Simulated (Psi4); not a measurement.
# PBE/def2-SVP (core potential) run of SnF4 (SMILES [F][Sn]([F])([F])[F]), part 2 of 2

Psi4 1.11.

## Step 3: The doublet cation at the same level

Input file job.inp:

```
memory 2200 mb

molecule {
  1 2
  F      0.130300    -0.871400     1.656700
  Sn     0.009900    -0.014700    -0.008300
  F     -1.285400     1.340000     0.078100
  F     -0.477600    -1.263800    -1.320800
  F      1.672500     0.736200    -0.447200
  symmetry c1
  no_reorient
  no_com
}

set {
  reference            uks
  puream               true
  e_convergence        1e-09
  d_convergence        1e-08
  scf_type             pk
  dft_radial_points    99
  dft_spherical_points 590
  maxiter              100
}

E, wfn = gradient('pbe/def2-SVP', return_wfn=True)
oeprop(wfn, 'DIPOLE', 'MAYER_INDICES', 'WIBERG_LOWDIN_INDICES', title='PBE')
```

Launch:

```bash
$ psi4 job.inp job.out -n 1
```

job.out:

```text
Psi4 1.11 release

gradient() will perform analytic gradient computation.

   => Loading Basis Set <=

    Name: DEF2-SVP
    Role: ORBITAL
    Keyword: BASIS

    !!!  WARNING: ECP capability is in beta. Please check occupations closely.  !!!

         ---------------------------------------------------------
                                   SCF
                              UKS Reference
                        1 Threads,   2098 MiB Core
         ---------------------------------------------------------

  ==> Geometry <==

    Molecular point group: c1
    Full point group: C1

    Geometry (in Angstrom), charge = 1, multiplicity = 2:

       Center              X                  Y                   Z               Mass
    ------------   -----------------  -----------------  -----------------  -----------------
         F            0.130300000000    -0.871400000000     1.656700000000    18.998403162730
         SN           0.009900000000    -0.014700000000    -0.008300000000   119.902201630000
         F           -1.285400000000     1.340000000000     0.078100000000    18.998403162730
         F           -0.477600000000    -1.263800000000    -1.320800000000    18.998403162730
         F            1.672500000000     0.736200000000    -0.447200000000    18.998403162730

  Running in c1 symmetry.

  Rotational constants: A =      0.09453  B =      0.09447  C =      0.09446 [cm^-1]
  Rotational constants: A =   2833.84289  B =   2832.14598  C =   2831.94304 [MHz]
  Nuclear repulsion =  307.301543135868371

  Charge       = 1
  Multiplicity = 2
  Electrons    = 57
  Nalpha       = 29
  Nbeta        = 28

  ==> Algorithm <==

  SCF Algorithm Type is PK.
  DIIS enabled.
  MOM disabled.
  Fractional occupation disabled.
  Guess Type is SAD.
  Energy threshold   = 1.00e-09
  Density threshold  = 1.00e-08
  Integral threshold = 1.00e-12

  ==> Primary Basis <==

  Basis Set: DEF2-SVP
    Blend: DEF2-SVP
    Number of shells: 34
    Number of basis functions: 82
    Number of Cartesian functions: 88
    Spherical Harmonics?: true
    Max angular momentum: 2

  Core potential: DEF2-SVP
    Number of shells: 4
    Number of ECP primitives: 18
    Number of ECP core electrons: 28
    Max angular momentum: 3

  ==> DFT Potential <==

   => LibXC <=

    Version 7.1.2

   => Composite Functional: PBE <=

    PBE GGA Exchange-Correlation Functional

    Deriv               =              1
    GGA                 =           TRUE
    Meta                =          FALSE

    Exchange Hybrid     =          FALSE
    MP2 Hybrid          =          FALSE

   => Exchange Functionals <=

    1.0000     XC_GGA_X_PBE

   => Correlation Functionals <=

    1.0000     XC_GGA_C_PBE

   => LibXC Density Thresholds  <==

    XC_GGA_C_PBE:  1.00E-12
    XC_GGA_X_PBE:  1.00E-15

   => Molecular Quadrature <=

    Radial Scheme          =       TREUTLER
    Pruning Scheme         =           NONE
    Nuclear Scheme         =       TREUTLER

    Blocking Scheme        =         OCTREE
    BS radius alpha        =              1
    Pruning alpha          =              1
    Radial Points          =             99
    Spherical Points       =            590
    Total Points           =         280507
    Total Blocks           =           2110
    Max Points             =            256
    Max Functions          =             79
    Weights Tolerance      =       1.00E-15

  ==> Integral Setup <==

  Using in-core PK algorithm.
   Calculation information:
      Number of atoms:                   5
      Number of AO shells:              34
      Number of primitives:             71
      Number of atomic orbitals:        88
      Number of basis functions:        82

      Integral cutoff                 1.00e-12
      Number of threads:                 1

  Performing in-core PK
  Using 11583812 doubles for integral storage.
  We computed 146943 shell quartets total.
  Whereas there are 177310 unique shell quartets.

  ==> DiskJK: Disk-Based J/K Matrices <==

    J tasked:                  Yes
    K tasked:                   No
    wK tasked:                  No
    Memory [MiB]:             1125
    Schwarz Cutoff:          1E-12

  Cached 100.0% of DFT collocation blocks in 0.438 [GiB].

  Minimum eigenvalue in the overlap matrix is 4.3652475660E-02.
  Reciprocal condition number of the overlap matrix is 1.3228919901E-02.
    Using symmetric orthogonalization.

  ==> Pre-Iterations <==

  SCF Guess: Superposition of Atomic Densities via on-the-fly atomic UHF (no occupation information).

   -------------------------
    Irrep   Nso     Nmo
   -------------------------
     A         82      82
   -------------------------
    Total      82      82
   -------------------------

  ==> Iterations <==

                        Total Energy        Delta E     RMS |[F,P]|

   @UKS iter SAD:  -611.36544463260134   -6.11365e+02   0.00000e+00
   @UKS iter   1:  -612.34771965542916   -9.82275e-01   8.39782e-03 DIIS/ADIIS
   @UKS iter   2:  -609.85491072080163    2.49281e+00   3.08449e-02 DIIS/ADIIS
   @UKS iter   3:  -612.05978172121536   -2.20487e+00   1.23959e-02 DIIS/ADIIS
   @UKS iter   4:  -612.31032679449538   -2.50545e-01   8.92611e-03 DIIS/ADIIS
   @UKS iter   5:  -612.25688311008207    5.34437e-02   9.11089e-03 DIIS/ADIIS
   @UKS iter   6:  -612.35568079754626   -9.87977e-02   7.35011e-03 DIIS/ADIIS
   @UKS iter   7:  -612.44266503579172   -8.69842e-02   5.73926e-03 DIIS/ADIIS
   @UKS iter   8:  -612.39253113587836    5.01339e-02   6.56650e-03 DIIS/ADIIS
   @UKS iter   9:  -612.39164998248100    8.81153e-04   6.41273e-03 DIIS/ADIIS
[... 35 lines of further cycles ...]
   @UKS iter  45:  -612.56508322763341   -4.44652e-06   1.44920e-05 DIIS
   @UKS iter  46:  -612.56508392531475   -6.97681e-07   4.78513e-06 DIIS
   @UKS iter  47:  -612.56508384160281    8.37119e-08   6.69495e-06 DIIS
   @UKS iter  48:  -612.56508399717643   -1.55574e-07   1.76963e-06 DIIS
   @UKS iter  49:  -612.56508400301118   -5.83475e-09   1.26747e-06 DIIS
   @UKS iter  50:  -612.56508400851840   -5.50722e-09   3.61944e-07 DIIS
   @UKS iter  51:  -612.56508400897474   -4.56339e-10   9.46658e-08 DIIS
   @UKS iter  52:  -612.56508400897860   -3.86535e-12   8.89297e-08 DIIS
   @UKS iter  53:  -612.56508400900316   -2.45564e-11   3.56517e-08 DIIS
   @UKS iter  54:  -612.56508400900827   -5.11591e-12   4.11668e-09 DIIS
  Energy and wave function converged.

  ==> Post-Iterations <==

   Electrons on quadrature grid:
      Nalpha   =   28.9999980099 ; deviation = -1.990e-06
      Nbeta    =   27.9999985799 ; deviation = -1.420e-06
      Ntotal   =   56.9999965897 ; deviation = -3.410e-06

   @Spin Contamination Metric:   1.789997663E-03
   @S^2 Expected:                7.500000000E-01
   @S^2 Observed:                7.517899977E-01
   @S   Expected:                5.000000000E-01
   @S   Observed:                5.000000000E-01

    Orbital Energies [Eh]
    ---------------------

    Alpha Occupied:

       1A    -24.570552     2A    -24.570549     3A    -24.570546
       4A    -24.570539     5A     -5.263517     6A     -3.646057
       7A     -3.646054     8A     -3.645826     9A     -1.386754
      10A     -1.386738    11A     -1.386670    12A     -1.358354
      13A     -1.310125    14A     -1.309520    15A     -1.264556
      16A     -1.264527    17A     -1.264505    18A     -0.789795
      19A     -0.699932    20A     -0.699908    21A     -0.695537
      22A     -0.664583    23A     -0.657079    24A     -0.657074
      25A     -0.656559    26A     -0.642562    27A     -0.641527
      28A     -0.635485    29A     -0.635482

    Alpha Virtual:

      30A     -0.423550    31A     -0.247310    32A     -0.247232
      33A     -0.244186    34A     -0.091233    35A     -0.001402
      36A     -0.001381    37A     -0.000252    38A      0.093113
      39A      0.099040    40A      0.234811    41A      0.234870
      42A      0.235903    43A      0.795163    44A      0.805865
      45A      0.805886    46A      0.871204    47A      0.871246
      48A      0.874797    49A      0.907369    50A      0.960758
      51A      0.960781    52A      0.965971    53A      0.989535
      54A      1.003012    55A      1.320102    56A      1.331162
      57A      1.331370    58A      1.331449    59A      2.625728
      60A      2.637178    61A      2.637194    62A      2.653020
      63A      2.653038    64A      2.661453    65A      2.661566
      66A      2.663970    67A      2.664242    68A      2.664523
      69A      2.664524    70A      2.712118    71A      2.712127
      72A      2.722589    73A      2.736197    74A      2.788476
      75A      2.804063    76A      2.821515    77A      2.830741
      78A      2.830852    79A     14.872272    80A     14.872711
      81A     14.873064    82A     51.506584

    Beta Occupied:

       1A    -24.563890     2A    -24.563887     3A    -24.563885
       4A    -24.563880     5A     -5.263714     6A     -3.646269
       7A     -3.646265     8A     -3.646013     9A     -1.378344
      10A     -1.378341    11A     -1.378326    12A     -1.343921
      13A     -1.310449    14A     -1.309839    15A     -1.257762
      16A     -1.257742    17A     -1.257739    18A     -0.785062
      19A     -0.689237    20A     -0.689221    21A     -0.689199
      22A     -0.635826    23A     -0.634630    24A     -0.633793
      25A     -0.633456    26A     -0.633452    27A     -0.625923
      28A     -0.625917

    Beta Virtual:

      29A     -0.624320    30A     -0.419775    31A     -0.243768
      32A     -0.243688    33A     -0.242960    34A     -0.090317
      35A     -0.000983    36A     -0.000961    37A     -0.000015
      38A      0.097132    39A      0.098914    40A      0.235995
      41A      0.236054    42A      0.236592    43A      0.815185
      44A      0.815218    45A      0.817262    46A      0.880574
      47A      0.881347    48A      0.881370    49A      0.913662
      50A      0.970578    51A      0.971719    52A      0.971752
      53A      1.007171    54A      1.009536    55A      1.328055
      56A      1.340027    57A      1.340090    58A      1.340315
      59A      2.645926    60A      2.646422    61A      2.646424
      62A      2.673474    63A      2.673480    64A      2.674129
      65A      2.681217    66A      2.681815    67A      2.683686
      68A      2.684171    69A      2.684173    70A      2.728793
      71A      2.728799    72A      2.729264    73A      2.744481
      74A      2.808131    75A      2.808873    76A      2.837869
      77A      2.837973    78A      2.838028    79A     14.871825
      80A     14.872391    81A     14.872618    82A     51.506373

    Final Occupation by Irrep:
              A
    DOCC [    28 ]
    SOCC [     1 ]
    NA   [    29 ]
    NB   [    28 ]

  @UKS Final Energy:  -612.56508400900827

   => Energetics <=

    Nuclear Repulsion Energy =            307.3015431358683713
    One-Electron Energy =               -1529.7061283806588108
    Two-Electron Energy =                 669.0476267162298427
    DFT Exchange-Correlation Energy =     -59.2081254804476700
    Empirical Dispersion Energy =           0.0000000000000000
    VV10 Nonlocal Energy =                  0.0000000000000000
    Total Energy =                       -612.5650840090082738

  UHF NO Occupations:
  HONO-2 :   27  A 1.9997022
  HONO-1 :   28  A 1.9997021
  HONO-0 :   29  A 1.0000000
  LUNO+0 :   30  A 0.0002979
  LUNO+1 :   31  A 0.0002978
  LUNO+2 :   32  A 0.0001263
  LUNO+3 :   33  A 0.0000555

Computation Completed

Properties will be evaluated at   0.000000,   0.000000,   0.000000 [a0]

Properties computed using the SCF density matrix

 Multipole Moments:

 ------------------------------------------------------------------------------------
     Multipole            Electronic (a.u.)      Nuclear  (a.u.)        Total (a.u.)
 ------------------------------------------------------------------------------------

 L = 1.  Multiply by 2.5417464519 to convert [e a0] to [Debye]
 Dipole X            :         -1.0697364            1.0884822            0.0187459
 Dipole Y            :          1.5868249           -1.6145820           -0.0277571
 Dipole Z            :          0.8940383           -0.9097142           -0.0156758
 Magnitude           :                                                    0.0369810

 ------------------------------------------------------------------------------------

	total time  =         57 seconds =       0.95 minutes

         ------------------------------------------------------------
                                   SCF GRAD
         ------------------------------------------------------------

  ==> Geometry <==

    Molecular point group: c1
    Full point group: C1

    Geometry (in Angstrom), charge = 1, multiplicity = 2:

       Center              X                  Y                   Z               Mass
    ------------   -----------------  -----------------  -----------------  -----------------
         F            0.130300000000    -0.871400000000     1.656700000000    18.998403162730
         SN           0.009900000000    -0.014700000000    -0.008300000000   119.902201630000
         F           -1.285400000000     1.340000000000     0.078100000000    18.998403162730
         F           -0.477600000000    -1.263800000000    -1.320800000000    18.998403162730
         F            1.672500000000     0.736200000000    -0.447200000000    18.998403162730

  Nuclear repulsion =  307.301543135868371

  ==> Basis Set <==

  Basis Set: DEF2-SVP
    Blend: DEF2-SVP
    Number of shells: 34
    Number of basis functions: 82
    Number of Cartesian functions: 88
    Spherical Harmonics?: true
    Max angular momentum: 2

  Core potential: DEF2-SVP
    Number of shells: 4
    Number of ECP primitives: 18
    Number of ECP core electrons: 28
    Max angular momentum: 3

  ==> DirectJKGrad: Integral-Direct SCF Gradients <==

    Gradient:                    1
    J tasked:                  Yes
    K tasked:                   No
    wK tasked:                  No
    Integrals threads:           1
    Schwarz Cutoff:          1E-12

  ==> DFT Potential <==

   => LibXC <=

    Version 7.1.2

   => Composite Functional: PBE <=

    PBE GGA Exchange-Correlation Functional

    Deriv               =              1
    GGA                 =           TRUE
    Meta                =          FALSE

    Exchange Hybrid     =          FALSE
    MP2 Hybrid          =          FALSE

   => Exchange Functionals <=

    1.0000     XC_GGA_X_PBE

   => Correlation Functionals <=

    1.0000     XC_GGA_C_PBE

   => LibXC Density Thresholds  <==

    XC_GGA_C_PBE:  1.00E-12
    XC_GGA_X_PBE:  1.00E-15

   => Molecular Quadrature <=

    Radial Scheme          =       TREUTLER
    Pruning Scheme         =           NONE
    Nuclear Scheme         =       TREUTLER

    Blocking Scheme        =         OCTREE
    BS radius alpha        =              1
    Pruning alpha          =              1
    Radial Points          =             99
    Spherical Points       =            590
    Total Points           =         280507
    Total Blocks           =           2110
    Max Points             =            256
    Max Functions          =             79
    Weights Tolerance      =       1.00E-15

  -Total Gradient:
     Atom            X                  Y                   Z
    ------   -----------------  -----------------  -----------------
       1       -0.001692854903     0.021128326569    -0.040110614210
       2       -0.000019444429    -0.000002881725    -0.000005854182
       3        0.030587533653    -0.033403656748    -0.003126804443
       4        0.010732142292     0.030715108502     0.031476173069
       5       -0.039608056292    -0.018672509592     0.011876165476

	total time  =          8 seconds =       0.13 minutes

Properties will be evaluated at   0.000000,   0.000000,   0.000000 [a0]

Properties computed using the PBE density matrix

 Multipole Moments:

 ------------------------------------------------------------------------------------
     Multipole            Electronic (a.u.)      Nuclear  (a.u.)        Total (a.u.)
 ------------------------------------------------------------------------------------

 L = 1.  Multiply by 2.5417464519 to convert [e a0] to [Debye]
 Dipole X            :         -1.0697364            1.0884822            0.0187459
 Dipole Y            :          1.5868249           -1.6145820           -0.0277571
 Dipole Z            :          0.8940383           -0.9097142           -0.0156758
 Magnitude           :                                                    0.0369810

 ------------------------------------------------------------------------------------

  Mayer Bond Indices:

  Total Bond Index:
  Irrep: 1 Size: 5 x 5

                 1                   2                   3                   4                   5

    1     0.00000000000000     0.91804915089243     0.14439222829523     0.14444287128121     0.13680411077515
    2     0.91804915089243     0.00000000000000     0.91813254882234     0.91807112139507     0.91803105765597
    3     0.14439222829523     0.91813254882234     0.00000000000000     0.13674674384167     0.14442560833299
    4     0.14444287128121     0.91807112139507     0.13674674384167     0.00000000000000     0.14442798844658
    5     0.13680411077515     0.91803105765597     0.14442560833299     0.14442798844658     0.00000000000000

  Alpha Contribution:
  Irrep: 1 Size: 5 x 5

                 1                   2                   3                   4                   5

    1     0.00000000000000     0.44937292825118     0.01541698782318     0.01541265857153     0.01534376687937
    2     0.44937292825118     0.00000000000000     0.44941874277082     0.44938284102519     0.44936499395861
    3     0.01541698782318     0.44941874277082     0.00000000000000     0.01534541170073     0.01541396489127
    4     0.01541265857153     0.44938284102519     0.01534541170073     0.00000000000000     0.01541543806019
    5     0.01534376687937     0.44936499395861     0.01541396489127     0.01541543806019     0.00000000000000

  Beta Contribution:
  Irrep: 1 Size: 5 x 5

                 1                   2                   3                   4                   5

    1     0.00000000000000     0.46867622264125     0.12897524047206     0.12903021270968     0.12146034389578
    2     0.46867622264125     0.00000000000000     0.46871380605152     0.46868828036988     0.46866606369736
    3     0.12897524047206     0.46871380605152     0.00000000000000     0.12140133214094     0.12901164344172
    4     0.12903021270968     0.46868828036988     0.12140133214094     0.00000000000000     0.12901255038638
    5     0.12146034389578     0.46866606369736     0.12901164344172     0.12901255038638     0.00000000000000

  Atomic Valences:

 #  #
 Irrep: 1
      1:    1.343688361244028
      2:    3.672283878765812
      3:    1.343697129292240
      4:    1.343688724964531
      5:    1.343688765210684

  Wiberg Bond Indices using Orthogonal Lowdin Orbitals:

  Total Bond Index:
  Irrep: 1 Size: 5 x 5

                 1                   2                   3                   4                   5

    1     0.00000000000000     1.17466614657714     0.14618281903970     0.14622618587236     0.14211857638672
    2     1.17466614657714     0.00000000000000     1.17476778656612     1.17469975019819     1.17464043311351
    3     0.14618281903970     1.17476778656612     0.00000000000000     0.14206100452548     0.14620774170026
    4     0.14622618587236     1.17469975019819     0.14206100452548     0.00000000000000     0.14621888934814
    5     0.14211857638672     1.17464043311351     0.14620774170026     0.14621888934814     0.00000000000000

  Alpha Contribution:
  Irrep: 1 Size: 5 x 5

                 1                   2                   3                   4                   5

    1     0.00000000000000     0.57890044947848     0.01816185294486     0.01815335646543     0.01831005752807
    2     0.57890044947848     0.00000000000000     0.57895517689268     0.57891577309910     0.57888889240080
    3     0.01816185294486     0.57895517689268     0.00000000000000     0.01831126401219     0.01815348680619
    4     0.01815335646543     0.57891577309910     0.01831126401219     0.00000000000000     0.01816102564588
    5     0.01831005752807     0.57888889240080     0.01815348680619     0.01816102564588     0.00000000000000

  Beta Contribution:
  Irrep: 1 Size: 5 x 5

                 1                   2                   3                   4                   5

    1     0.00000000000000     0.59576569709866     0.12802096609484     0.12807282940693     0.12380851885865
    2     0.59576569709866     0.00000000000000     0.59581260967344     0.59578397709908     0.59575154071271
    3     0.12802096609484     0.59581260967344     0.00000000000000     0.12374974051328     0.12805425489407
    4     0.12807282940693     0.59578397709908     0.12374974051328     0.00000000000000     0.12805786370226
    5     0.12380851885865     0.59575154071271     0.12805425489407     0.12805786370226     0.00000000000000

  Atomic Valences:

 #  #
 Irrep: 1
      1:    1.609193727875923
      2:    4.698774116454957
      3:    1.609219351831558
      4:    1.609205829944161
      5:    1.609185640548629

    Psi4 run time: 0:01:04.33
```

Run time: 66 s. Hardware: 1 thread of Intel Xeon Platinum 8259CL at 2.50GHz (Skylake/Cascade Lake), shared host; peak memory 0.76 GiB.

## Step 4: What came out

What follows sums up all 2 parts.

Level: PBE/def2-SVP (core potential).

| quantity | value |
| --- | --- |
| singlet SnF4: total energy | -613.05688 Eh |
| singlet SnF4: dipole moment | 0.00 D |
| singlet SnF4: HOMO energy | -9.78 eV |
| singlet SnF4: LUMO energy | -4.33 eV |
| singlet SnF4: HOMO–LUMO gap | 5.46 eV |
| singlet SnF4: largest force on an atom | 1.531 eV/Å |
| doublet cation: total energy | -612.56508 Eh |
| doublet cation: HOMO energy (highest over α and β) | -17.03 eV |
| doublet cation: LUMO energy (lowest over α and β) | -16.99 eV |
| doublet cation: ⟨S²⟩ | 0.752 |
| doublet cation: largest force on an atom | 2.335 eV/Å |
| vertical ionisation energy (to the doublet cation) | 13.383 eV |

**Reading.** The vertical ionisation energy comes to 13.38 eV (1291 kJ/mol). The largest force (singlet SnF4) is 1.53 eV/Å: the shape isn't a stationary point for this species at this level. −ε(HOMO) before ionisation, 9.78 eV, is 3.60 eV below this ionisation energy.
